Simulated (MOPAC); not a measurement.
**CH4BFOS (SMILES COB(F)S): PM3**

What is the vertical ionisation energy of CH4BFOS at PM3? 

The calculation is run with MOPAC 23.2.5.

8 further runs of the same task are left out: 8 set aside as unsound or not needed.

## 1. The molecule

The species is CH4BFOS (9 atoms), meant as a singlet with charge 0. As SMILES, `COB(F)S`. Geometry: optimised at PM3. 

Bond lengths: C1–O2 1.400 Å, O2–B3 1.390 Å, B3–F4 1.342 Å, B3–S5 1.772 Å, C1–H6 1.096 Å, C1–H7 1.094 Å, C1–H8 1.096 Å, S5–H9 1.316 Å. Some angles: C1–O2–B3 124.7°, O2–B3–F4 99.7°, O2–B3–S5 135.9°, F4–B3–S5 124.4°, O2–C1–H6 111.8°, O2–C1–H7 104.4°, O2–C1–H8 111.4°, B3–S5–H9 98.7°, H6–C1–H7 109.8°, H6–C1–H8 109.5°.

## 2. Vibrational wavenumbers at PM3

run.mop

```
PM3 FORCE THERMO SINGLET THREADS=1 AUX(PRECISION=6)
frequencies of CH4BFOS
COB(F)S
C      0.953475 +1    -0.303891 +1     0.742342 +1
O      0.356479 +1    -0.807192 +1    -0.419085 +1
B     -0.750142 +1    -0.246878 +1    -1.045770 +1
F     -0.890148 +1    -1.104392 +1    -2.068330 +1
S     -1.801016 +1     1.151450 +1    -0.762402 +1
H      1.301118 +1     0.727001 +1     0.607385 +1
H      1.809373 +1    -0.963218 +1     0.916875 +1
H      0.269231 +1    -0.350740 +1     1.597314 +1
H     -1.226285 +1     1.615897 +1     0.326728 +1
```

Launch:

```console
$ mopac run.mop
```

run.out (excerpt; [...] marks lines left out):

```text
MOPAC v23.2.5
PM3 CALCULATION RESULTS
[...]
           Empirical Formula: C H4 O B F S  =     9 atoms
      MOLECULAR POINT GROUP   :   Cs
[...]
 DIPOLE           X         Y         Z       TOTAL
 POINT-CHG.    -2.119     1.721     0.005     2.730
 HYBRID        -1.469    -1.297     0.003     1.960
 SUM           -3.588     0.424     0.008     3.613
          GRADIENT NORM =   0.09179
[...]
         ENERGY IS NOT MEANINGFULL. ZERO POINT ENERGY PRINTED
[...]
 FREQUENCY          -129.33         C 1 -- H 7         +34.1% (-99.9%)      0.2%
[...]
 FREQUENCY           199.39         C 1 -- O 2         +26.0% (339.3%)      0.2%
[...]
 FREQUENCY          1665.80         S 5 -- H 9         +99.2% ( 99.7%)     99.6%
[...]
 FREQUENCY          3070.42         C 1 -- H 8         +49.0% ( 72.2%)     98.0%
[...]
 FREQUENCY          3083.85         C 1 -- H 7         +46.1% ( 69.9%)     98.0%
[...]
 FREQUENCY          3139.09         C 1 -- H 7         +54.6% ( 71.7%)     98.9%
[...]
   TEMP. (K)   PARTITION FUNCTION   H.O.F.    ENTHALPY  HEAT CAPACITY ENTROPY
                                   KCAL/MOL   CAL/MOLE    CAL/K/MOL  CAL/K/MOL
 298.00  VIB.     0.1090D+02                  2061.3637    14.2314    11.6639
         ROT.     0.1534D+06                   888.2803     2.9808    26.7091
         INT.     0.1671D+07                  2949.6440    17.2122    38.3730
         TRA.     0.8798D+27                  1480.4672     4.9680    39.5285
         TOT.                     -173.098    4430.1111    22.1802    77.9015
 200.00  VIB.     0.3548D+01                   877.5343     9.8632     6.9044
         ROT.     0.8432D+05                   596.1613     2.9808    25.5204
[...]
           FORCE CONSTANT IN CARTESIAN COORDINATES (Millidynes/A)
    ATOM   CHEMICAL       X               Y               Z
   NUMBER   SYMBOL  FORCE CONSTANT  FORCE CONSTANT  FORCE CONSTANT
      1       C        8.781506        8.581774        8.245650
      2       O        9.174335        5.202915        0.752629
      3       B        9.087728        7.803516        1.589819
      4       F        8.090799        2.285820        0.294401
      5       S        2.335458        3.779932        0.196581
      6       H        1.251971        1.610927        3.769803
      7       H        0.962581        5.111685        0.632030
      8       H        1.258724        1.625221        3.748755
      9       H        1.595765        0.439646        0.056504
[...]
 * JOB ENDED NORMALLY *
[...]
```

It took 0.08 s on 1 thread of Intel Xeon 6975P-C (Granite Rapids), shared host.

## 3. The doublet cation: the energy at PM3

mol.mop

```
PM3 DOUBLET 1SCF DISP CHARGE=1 AUX(PRECISION=6) THREADS=1


C      0.953475 +1    -0.303891 +1     0.742342 +1
O      0.356479 +1    -0.807192 +1    -0.419085 +1
B     -0.750142 +1    -0.246878 +1    -1.045770 +1
F     -0.890148 +1    -1.104392 +1    -2.068330 +1
S     -1.801016 +1     1.151450 +1    -0.762402 +1
H      1.301118 +1     0.727001 +1     0.607385 +1
H      1.809373 +1    -0.963218 +1     0.916875 +1
H      0.269231 +1    -0.350740 +1     1.597314 +1
H     -1.226285 +1     1.615897 +1     0.326728 +1
```

Launch:

```console
$ mopac mol.mop
```

mol.out (excerpt; [...] marks lines left out):

```text
MOPAC v23.2.5
PM3 CALCULATION RESULTS
[...]
           Empirical Formula: C H4 O B F S  =     9 atoms
      MOLECULAR POINT GROUP   :   Cs
[...]
     SCF FIELD WAS ACHIEVED
[...]
                              SUM =         57.98293 KCAL/MOL = FINAL HEAT OF FORMATION
          TOTAL ENERGY            =      -1189.95834 EV
          ELECTRONIC ENERGY       =      -3334.39069 EV
          CORE-CORE REPULSION     =       2144.43235 EV
          COSMO AREA              =        119.76 SQUARE ANGSTROMS
          COSMO VOLUME            =        106.81 CUBIC ANGSTROMS
          IONIZATION POTENTIAL    =         16.673477 EV
          ALPHA SOMO LUMO (EV)    =        -17.344 -6.989
          BETA  SOMO LUMO (EV)    =        -16.673 -9.617
          NO. OF ALPHA ELECTRONS  =         15
          NO. OF BETA  ELECTRONS  =         14
          MOLECULAR WEIGHT        =         93.9104         POINT GROUP:  Cs
[...]
              NET ATOMIC CHARGES AND DIPOLE CONTRIBUTIONS
  ATOM NO.   TYPE          CHARGE      No. of ELECS.   s-Pop       p-Pop
    1          C           0.013392        3.9866     1.14031     2.84630
    2          O           0.035445        5.9646     1.75175     4.21281
    3          B          -0.270893        3.2709     1.02701     2.24389
    4          F           0.022299        6.9777     1.54641     5.43129
    5          S           0.925367        5.0746     1.81975     3.25488
    6          H           0.060110        0.9399     0.93989
    7          H           0.109424        0.8906     0.89058
    8          H           0.064768        0.9352     0.93523
    9          H           0.040088        0.9599     0.95991
 DIPOLE           X         Y         Z       TOTAL
 POINT-CHG.    -2.584     5.185     2.491     6.306
 HYBRID         1.512    -0.383     1.226     1.984
 SUM           -1.071     4.802     3.717     6.167
[...]
                    (S**2)  =    0.800915
[...]
 * JOB ENDED NORMALLY *
[...]
```

Run time: 0.04 s. Hardware: 1 thread of Intel Xeon 6975P-C (Granite Rapids), shared host.

## 4. Summary of results

Level: PM3.

| quantity | value |
| --- | --- |
| run 2, PM3: heat of formation | -173.1 kcal/mol |
| run 2, PM3: lowest harmonic wavenumber | 129i cm⁻¹ (imaginary) |
| run 2, PM3: highest harmonic wavenumber | 3139 cm⁻¹ |
| doublet cation: total energy | -43.73016 Eh |
| doublet cation: HOMO energy (over α and β) | -16.67 eV |
| doublet cation: LUMO energy (over α and β) | -9.62 eV |
| doublet cation: heat of formation | 58.0 kcal/mol |
| doublet cation: ⟨S²⟩ | 0.801 |
| vertical ionisation energy (to the doublet cation) | 10.021 eV |

In words: Removing an electron at fixed nuclei costs 10.02 eV (967 kJ/mol). 1 mode is imaginary (lowest 129i cm⁻¹): a first-order saddle point.
